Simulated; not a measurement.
# FH6NSi2: rigid scan of one bond length in Python

How does the energy of FH6NSi2 change as one bond is stretched? Wanted for FH6NSi2: a rigid scan of one bond length. SMILES: N[SiH2][SiH2]F.

Program: the Python package of the program. Level of theory: r2SCAN/def2-SVP. These are calculated values, not measurements.

## Step 1: Starting point

Bond lengths: N1–Si2 1.660 Å, Si2–Si3 2.308 Å, Si3–F4 1.602 Å, N1–H5 1.063 Å, N1–H6 1.032 Å, Si2–H7 1.463 Å, Si2–H8 1.472 Å, Si3–H9 1.541 Å, Si3–H10 1.490 Å. Angles (14 of 15 angles, heavy atoms first): N1–Si2–Si3 115.6°, Si2–Si3–F4 114.1°, N1–Si2–H7 106.6°, N1–Si2–H8 104.8°, Si3–Si2–H7 109.9°, Si3–Si2–H8 110.1°, Si2–N1–H5 110.8°, Si2–N1–H6 111.7°, Si2–Si3–H9 111.5°, Si2–Si3–H10 112.7°, F4–Si3–H9 105.6°, F4–Si3–H10 105.7°, H7–Si2–H8 109.5°, H5–N1–H6 99.4°.

The script reads fh6nsi2.xyz:

```xyz
10

N    -1.14260    0.02950   -1.41780
Si   -0.50330   -0.61180   -0.02690
Si    1.40060    0.42290    0.76650
F     1.20820    1.97570    1.10830
H    -1.51060    1.01220   -1.24520
H    -2.02420   -0.43750   -1.68230
H    -1.55900   -0.55380    0.98430
H    -0.21620   -2.01690   -0.35710
H     1.89580   -0.23010    2.07160
H     2.53450    0.35870   -0.19860
```

## Step 2: The script

scan_fh6nsi2.py

```python
import warnings

import dft as az
import numpy as np

params = {
    'basis': 'def2-SVP',
    'functional': 'r2scan',
}


def main() -> None:
    warnings.simplefilter('ignore', az.DeckWarning)

    system = az.Crystal.molecule_from_extxyz('fh6nsi2.xyz')

    symbols = [site.symbol for site in system.cartesian_sites]
    start = np.array([site.position_ang for site in system.cartesian_sites])
    axis = (start[6] - start[1]) / np.linalg.norm(start[6] - start[1])
    moving = [6]
    lengths, energies = [1.287, 1.346, 1.404, 1.463, 1.522, 1.58, 1.639, 1.726], []
    for length in lengths:
        xyz = start.copy()
        xyz[moving] += (length - np.linalg.norm(start[6] - start[1])) * axis
        point = az.Crystal.molecule()
        for symbol, place in zip(symbols, xyz):
            point = point.atom(symbol, place.tolist())
        setup = (
            point.calculation()
            .basis(gaussian=params['basis'])
            .functional(params['functional'])
        )
        data = setup.run(threads=1, pin='off').report
        energies.append(data['free_energy_ev'])
        print(f'r = {length:6.3f} A  E = {energies[-1]:.5f} eV  <S^2> = {abs(data["mean_field"]["state"]["spin_squared"]):.3f}')

    fit = np.polynomial.Polynomial.fit(lengths, np.array(energies) - min(energies), 4).convert()
    roots = [r.real for r in fit.deriv().roots() if abs(r.imag) < 1e-9 and fit.deriv(2)(r.real) > 0]
    r_e = min(roots, key=lambda r: abs(r - lengths[int(np.argmin(energies))]))
    print(f'minimum of the fit at {r_e:.4f} A, force constant {fit.deriv(2)(r_e):.2f} eV/A^2')


if __name__ == '__main__':
    main()
```

## Step 3: What the engine is handed

The engine receives this input (first run):

```yaml
crystal:
  periodic: [false, false, false]
  atoms:
    - { symbol: "N", position_ang: [-1.1426, 0.0295, -1.4178] }
    - { symbol: Si, position_ang: [-0.5033, -0.6118, -0.0269] }
    - { symbol: Si, position_ang: [1.4006, 0.4229, 0.7665] }
    - { symbol: F, position_ang: [1.2082, 1.9757, 1.1083] }
    - { symbol: H, position_ang: [-1.5106, 1.0122, -1.2452] }
    - { symbol: H, position_ang: [-2.0242, -0.4375, -1.6823] }
    - { symbol: H, position_ang: [-1.43199352165785, -0.5607777169118544, 0.8626471148057384] }
    - { symbol: H, position_ang: [-0.2162, -2.0169, -0.3571] }
    - { symbol: H, position_ang: [1.8958, -0.2301, 2.0716] }
    - { symbol: H, position_ang: [2.5345, 0.3587, -0.1986] }
basis:
  gaussian:
    orbitals: def2-SVP
hamiltonian:
  xc: r2scan
```

## Step 4: Running it

Run with:

```console
$ python scan_fh6nsi2.py
```

Output:

```text
r =  1.287 A  E = -20048.84500 eV  <S^2> = 0.000
r =  1.346 A  E = -20049.13920 eV  <S^2> = 0.000
r =  1.404 A  E = -20049.31676 eV  <S^2> = 0.000
r =  1.463 A  E = -20049.40840 eV  <S^2> = 0.000
r =  1.522 A  E = -20049.43033 eV  <S^2> = 0.000
r =  1.580 A  E = -20049.39960 eV  <S^2> = 0.000
r =  1.639 A  E = -20049.32785 eV  <S^2> = 0.000
r =  1.726 A  E = -20049.16837 eV  <S^2> = 0.000
minimum of the fit at 1.5138 A, force constant 15.84 eV/A^2
```

It took 35 s on 1 thread of Arm Neoverse V2, shared host; peak memory 0.21 GiB.

## Step 5: Inputs of later runs

The engine's inputs for some of the other runs:

Run 2, against run 1:

```diff
@@ -10 +10 @@
-    - { symbol: H, position_ang: [-1.43199352165785, -0.5607777169118544, 0.8626471148057384] }
+    - { symbol: H, position_ang: [-1.4745676613453507, -0.5584387000492277, 0.9034266639693271] }
```

Run 4, against run 1:

```diff
@@ -10 +10 @@
-    - { symbol: H, position_ang: [-1.43199352165785, -0.5607777169118544, 0.8626471148057384] }
+    - { symbol: H, position_ang: [-1.558994345132428, -0.5538003106775781, 0.9842945834971215] }
```

Run 7, against run 1:

```diff
@@ -10 +10 @@
-    - { symbol: H, position_ang: [-1.43199352165785, -0.5607777169118544, 0.8626471148057384] }
+    - { symbol: H, position_ang: [-1.6859951686070058, -0.5468229044433017, 1.1059420521885046] }
```

## Step 6: The engine's runs

From the records of these 8 runs:

```csv
run,distance (Å),energy from run 5 (eV),SCF cycles,CPU time (s)
1,1.29,0.5853,16,4.2
2,1.35,0.2911,16,4.2
3,1.40,0.1136,16,4.2
4,1.46,0.0219,16,4.2
5,1.52,0.0000,16,4.2
6,1.58,0.0307,16,4.1
7,1.64,0.1025,18,4.5
8,1.73,0.2620,18,4.6
```

## Step 7: What came out

| quantity | value |
| --- | --- |
| bond length at the fit's minimum | 1.5138 Å |
| runs compared | 8 |
| range of energy | 0.585 eV |
| lowest point, distance (Å) | 1.52 |

The lowest point, at 1.52, lies inside the range. The ends stand 0.585 and 0.262 eV above it. Reading the output:
- The rest of the molecule is held rigid at a force-field or estimated start geometry, and the basis set is modest; single-reference methods fail as a bond breaks.
- The orbitals are restricted, so S² is zero by construction.
